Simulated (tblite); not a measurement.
# CH5AlBrN (SMILES [CH3][Al]([NH2])[Br]): GFN2-xTB

What is the vertical ionisation energy of CH5AlBrN at GFN2-xTB? 

Program for the calculation: tblite 0.8.0.

30 further runs of the same task are left out: 30 set aside as unsound or not needed.

### 1 The molecule

CH5AlBrN: 9 atoms, total charge 0, spin state singlet. SMILES: `[CH3][Al]([NH2])[Br]`. The coordinates come from a PBE0-D4/def2-TZVP relaxation.

Bond lengths: C1–Al2 1.937 Å, Al2–N3 1.760 Å, Al2–Br4 2.268 Å, C1–H5 1.093 Å, C1–H6 1.093 Å, C1–H7 1.094 Å, N3–H8 1.007 Å, N3–H9 1.007 Å. Some angles: C1–Al2–N3 123.9°, C1–Al2–Br4 120.6°, N3–Al2–Br4 115.5°, Al2–C1–H5 110.8°, Al2–C1–H6 112.0°, Al2–C1–H7 110.7°, Al2–N3–H8 124.9°, Al2–N3–H9 124.5°, H5–C1–H6 108.1°, H5–C1–H7 106.9°.

### 2 Energy and gradient at GFN2-xTB

Input file molecule.xyz:

```xyz
9

C     -0.136800     1.371900    -0.621500
Al    -0.063900    -0.531700    -0.271600
N      0.328800    -1.226400     1.296900
Br    -0.493200    -2.026000    -1.922600
H     -1.118600     1.658500    -1.008300
H      0.060400     1.961600     0.277000
H      0.598000     1.654500    -1.380700
H      0.542600    -0.694800     2.124800
H      0.371000    -2.214000     1.488800
```

Input file calc.py:

```python
"""GFN2-xTB energy and gradient"""
import json
import numpy as np
from tblite.interface import Calculator
from tblite.interface import symbols_to_numbers

symbols = list(map(str, np.loadtxt("molecule.xyz", skiprows=2, usecols=0, dtype=str, ndmin=1)))
numbers = np.array(symbols_to_numbers(symbols))
positions = np.loadtxt("molecule.xyz", skiprows=2, usecols=(1, 2, 3), ndmin=2) / 0.529177210903

tb = Calculator("GFN2-xTB", numbers, positions, charge=0, uhf=0)
tb.set("accuracy", 0.1)
tb.add("spin-polarization", 1.0)
sp = tb.singlepoint()

print(f"Energy: {sp.get('energy') * 27.211386:.8f} eV")
eps = np.atleast_2d(sp.get("orbital-energies")) * 27.211386
occ = np.atleast_2d(sp.get("orbital-occupations"))
filled = occ.sum(axis=0) if eps.shape[0] == 1 else occ[0]
homo = np.nonzero(filled > 0.5)[0].max()
print(f"HOMO {eps[0, homo]:.4f} eV")
if homo + 1 < eps.shape[1]:
    print(f"LUMO {eps[0, homo + 1]:.4f} eV, gap {eps[0, homo + 1] - eps[0, homo]:.4f} eV")
mu = sp.get("dipole") * 2.541746
print(f"|mu|: {np.linalg.norm(mu):.4f} D, components " + " ".join(f"{c:.4f}" for c in mu))
q = sp.get("charges")
g = sp.get("gradient")
print("atom     charge      dE/dx        dE/dy        dE/dz   (Eh/bohr)")
for i, s in enumerate(symbols):
    print(f"{s:<2}{i + 1:<3} {q[i]:9.4f} {g[i, 0]:12.7f} {g[i, 1]:12.7f} {g[i, 2]:12.7f}")
print(f"gradient norm {np.linalg.norm(g):.6f} Eh/bohr")
out = {k: np.asarray(sp.get(k)).tolist() for k in ("energy", "gradient", "charges", "dipole", "orbital-energies", "orbital-occupations")}
out.update(symbols=symbols, positions=(positions * 0.529177210903).tolist())
json.dump(out, open("results.json", "w"))
```

Launch:

```sh
$ python calc.py
```

Log:

```text
------------------------------------------------------------
  cycle        total energy    energy error   density error
------------------------------------------------------------
      1     -12.58396416670  -1.2714457E+01   2.6360597E-01
      2     -12.80536568234  -2.2140152E-01   2.8259252E-01
      3     -12.82755043922  -2.2184757E-02   2.1693859E-01
      4     -12.81510325313   1.2447186E-02   5.7033507E-02
      5     -12.83863757554  -2.3534322E-02   2.3458041E-02
      6     -12.83850298710   1.3458845E-04   1.2536618E-02
      7     -12.83912965255  -6.2666545E-04   1.0302780E-02
      8     -12.83893036865   1.9928390E-04   1.0217689E-02
      9     -12.83941117559  -4.8080694E-04   3.0778076E-03
     10     -12.83940618473   4.9908562E-06   2.1275914E-03
     11     -12.83942933244  -2.3147707E-05   8.6770454E-04
     12     -12.83942942470  -9.2254078E-08   3.2213670E-04
     13     -12.83942968906  -2.6436954E-07   1.1939670E-04
     14     -12.83942969466  -5.5960605E-09   1.0226500E-05
     15     -12.83942969557  -9.1248431E-10   5.8394597E-06
     16     -12.83942969565  -7.9870333E-11   1.9855597E-06
------------------------------------------------------------

 total:                                   0.016 sec
Energy: -349.37867747 eV
HOMO -10.8017 eV
LUMO -6.2085 eV, gap 4.5932 eV
|mu|: 5.2431 D, components 1.0190 3.3334 3.9167
atom     charge      dE/dx        dE/dy        dE/dz   (Eh/bohr)
C 1     -0.2062    0.0004375   -0.0077751    0.0024229
Al2      0.3278    0.0007371    0.0095988    0.0023713
N 3     -0.4223    0.0004253   -0.0006732    0.0016071
Br4     -0.2237   -0.0002624   -0.0007356   -0.0010111
H 5      0.0623   -0.0000655   -0.0029125    0.0007249
H 6      0.0541    0.0002613   -0.0001961    0.0012371
H 7      0.0616    0.0004473   -0.0028565    0.0004914
H 8      0.1659   -0.0008512    0.0015479   -0.0033627
H 9      0.1805   -0.0011294    0.0040022   -0.0044810
gradient norm 0.015515 Eh/bohr
```

Run time: 0.33 s. Hardware: 1 thread of Intel Xeon at 2.70GHz, shared host.

### 3 The doublet cation at the same level

Input file input.xyz:

```xyz
9
start geometry
C     -0.136800     1.371900    -0.621500
Al    -0.063900    -0.531700    -0.271600
N      0.328800    -1.226400     1.296900
Br    -0.493200    -2.026000    -1.922600
H     -1.118600     1.658500    -1.008300
H      0.060400     1.961600     0.277000
H      0.598000     1.654500    -1.380700
H      0.542600    -0.694800     2.124800
H      0.371000    -2.214000     1.488800
```

Input file job.py:

```python
import json
import numpy as np
from tblite.interface import Calculator
from tblite.interface import symbols_to_numbers

symbols = list(map(str, np.loadtxt("input.xyz", skiprows=2, usecols=0, dtype=str, ndmin=1)))
numbers = np.array(symbols_to_numbers(symbols))
positions = np.loadtxt("input.xyz", skiprows=2, usecols=(1, 2, 3), ndmin=2) / 0.529177210903

tb = Calculator("GFN2-xTB", numbers, positions, charge=1, uhf=1)
tb.set("accuracy", 0.1)
tb.add("spin-polarization", 1.0)
result = tb.singlepoint()

print(f"Total energy: {result.get('energy') * 2625.4996:.8f} kJ/mol")
eps = np.atleast_2d(result.get("orbital-energies")) * 27.211386
occ = np.atleast_2d(result.get("orbital-occupations"))
filled = occ.sum(axis=0) if eps.shape[0] == 1 else occ[0]
homo = np.nonzero(filled > 0.5)[0].max()
print("  MO   occupation   energy/eV")
for i in range(max(0, homo - 4), min(eps.shape[1], homo + 5)):
    print(f"{i + 1:4d} {filled[i]:10.4f} {eps[0, i]:12.4f}")
mu = result.get("dipole") * 2.541746
print(f"Dipole moment: {np.linalg.norm(mu):.4f} D, components " + " ".join(f"{c:.4f}" for c in mu))
q = result.get("charges")
g = result.get("gradient")
print("atom     charge      dE/dx        dE/dy        dE/dz   (Eh/bohr)")
for i, s in enumerate(symbols):
    print(f"{s:<2}{i + 1:<3} {q[i]:9.4f} {g[i, 0]:12.7f} {g[i, 1]:12.7f} {g[i, 2]:12.7f}")
print(f"gradient norm {np.linalg.norm(g):.6f} Eh/bohr")
out = {k: np.asarray(result.get(k)).tolist() for k in ("energy", "gradient", "charges", "dipole", "orbital-energies", "orbital-occupations")}
out.update(symbols=symbols, positions=(positions * 0.529177210903).tolist())
json.dump(out, open("results.json", "w"))
```

Launch:

```sh
$ python job.py
```

Log:

```text
------------------------------------------------------------
  cycle        total energy    energy error   density error
------------------------------------------------------------
      1     -11.91425327042  -1.2044746E+01   3.0755334E-01
      2     -12.12446358465  -2.1021031E-01   3.9778234E-01
      3     -12.24153395008  -1.1707037E-01   3.0498835E-01
      4     -12.15663171719   8.4902233E-02   2.8080885E-01
      5     -12.28078723549  -1.2415552E-01   2.0187925E-01
      6     -12.28808916557  -7.3019301E-03   1.3593313E-01
      7     -12.29400065789  -5.9114923E-03   1.1198924E-01
      8     -12.30556680166  -1.1566144E-02   8.7335269E-02
      9     -12.31020919455  -4.6423929E-03   7.9468026E-02
     10     -12.30945679979   7.5239476E-04   8.0529475E-02
     11     -12.30998914571  -5.3234592E-04   7.9465915E-02
     12     -12.31525950868  -5.2703630E-03   6.3239415E-02
     13     -12.21647202693   9.8787482E-02   1.4413854E-01
     14     -12.26209816179  -4.5626135E-02   1.1199989E-01
     15     -12.24876667645   1.3331485E-02   1.2249724E-01
     16     -12.22265446580   2.6112211E-02   1.4394166E-01
     17     -12.33248444858  -1.0982998E-01   1.4995367E-02
     18     -12.32905725796   3.4271906E-03   2.6465858E-02
     19     -12.33275906819  -3.7018102E-03   9.8133801E-03
     20     -12.33127953765   1.4795305E-03   1.8747027E-02
     21     -12.33303141237  -1.7518747E-03   9.2079832E-03
     22     -12.33302499302   6.4193444E-06   7.5542590E-03
     23     -12.33331969087  -2.9469785E-04   2.4290947E-03
     24     -12.33320107777   1.1861310E-04   4.7682195E-03
     25     -12.33305920641   1.4187136E-04   6.7934115E-03
     26     -12.33326809448  -2.0888808E-04   3.2651289E-03
     27     -12.33326717429   9.2018847E-07   3.1868594E-03
     28     -12.33330315808  -3.5983785E-05   1.9900487E-03
     29     -12.33331648929  -1.3331207E-05   1.3208028E-03
     30     -12.33332626328  -9.7739925E-06   3.8230276E-04
     31     -12.33332703443  -7.7114809E-07   1.3288161E-04
     32     -12.33332711353  -7.9103403E-08   4.8449708E-05
     33     -12.33332711226   1.2730670E-09   3.9554524E-05
     34     -12.33332712066  -8.3995673E-09   1.0945920E-05
     35     -12.33332712085  -1.9083757E-10   8.9583587E-06
     36     -12.33332712122  -3.6961190E-10   4.4016491E-06
     37     -12.33332712129  -7.7280404E-11   2.2255757E-06
     38     -12.33332712132  -2.8615332E-11   4.8052948E-07
------------------------------------------------------------

 total:                                   0.033 sec
Total energy: -32381.14542370 kJ/mol
  MO   occupation   energy/eV
   8     1.0000     -17.6920
   9     1.0000     -17.1573
  10     1.0000     -17.0419
  11     1.0000     -17.0278
  12     1.0000     -17.0080
  13     0.0000     -11.9024
  14     0.0000      -9.7520
  15     0.0000      -7.9789
  16     0.0000      -7.0765
Dipole moment: 1.0031 D, components 0.2887 0.1992 0.9398
atom     charge      dE/dx        dE/dy        dE/dz   (Eh/bohr)
C 1     -0.1644    0.0014698   -0.0274125    0.0072640
Al2      0.4192    0.0013935    0.0143338    0.0049093
N 3     -0.3163   -0.0001299   -0.0031151   -0.0006858
Br4      0.0599    0.0005613   -0.0014033    0.0022654
H 5      0.1657    0.0048207    0.0024583    0.0014650
H 6      0.1606   -0.0010235    0.0037626   -0.0047996
H 7      0.1652   -0.0036436    0.0025701    0.0031944
H 8      0.2476   -0.0021515   -0.0009370   -0.0083687
H 9      0.2625   -0.0012968    0.0097431   -0.0052439
gradient norm 0.036809 Eh/bohr
```

Wall time 0.29 s (1 thread of Intel Xeon at 2.70GHz, shared host).

### 4 Results

At GFN2-xTB:

```
                                             quantity         value
                       singlet CH5AlBrN: total energy  -12.83943 Eh
                      singlet CH5AlBrN: dipole moment        5.24 D
                        singlet CH5AlBrN: HOMO energy     -10.80 eV
                        singlet CH5AlBrN: LUMO energy      -6.21 eV
                      singlet CH5AlBrN: HOMO–LUMO gap       4.59 eV
           singlet CH5AlBrN: largest force on an atom    0.510 eV/Å
                         doublet cation: total energy  -12.33333 Eh
doublet cation: HOMO energy (as the program lists it)     -17.01 eV
doublet cation: LUMO energy (as the program lists it)     -11.90 eV
             doublet cation: largest force on an atom    1.460 eV/Å
   vertical ionisation energy (to the doublet cation)     13.772 eV
```

What this shows: Removing an electron at fixed nuclei costs 13.77 eV (318 kcal/mol). The largest force (singlet CH5AlBrN) is 0.51 eV/Å: the shape isn't a stationary point for this species at this level. No empirical shift is applied, and without it xTB methods put this difference several eV too high.
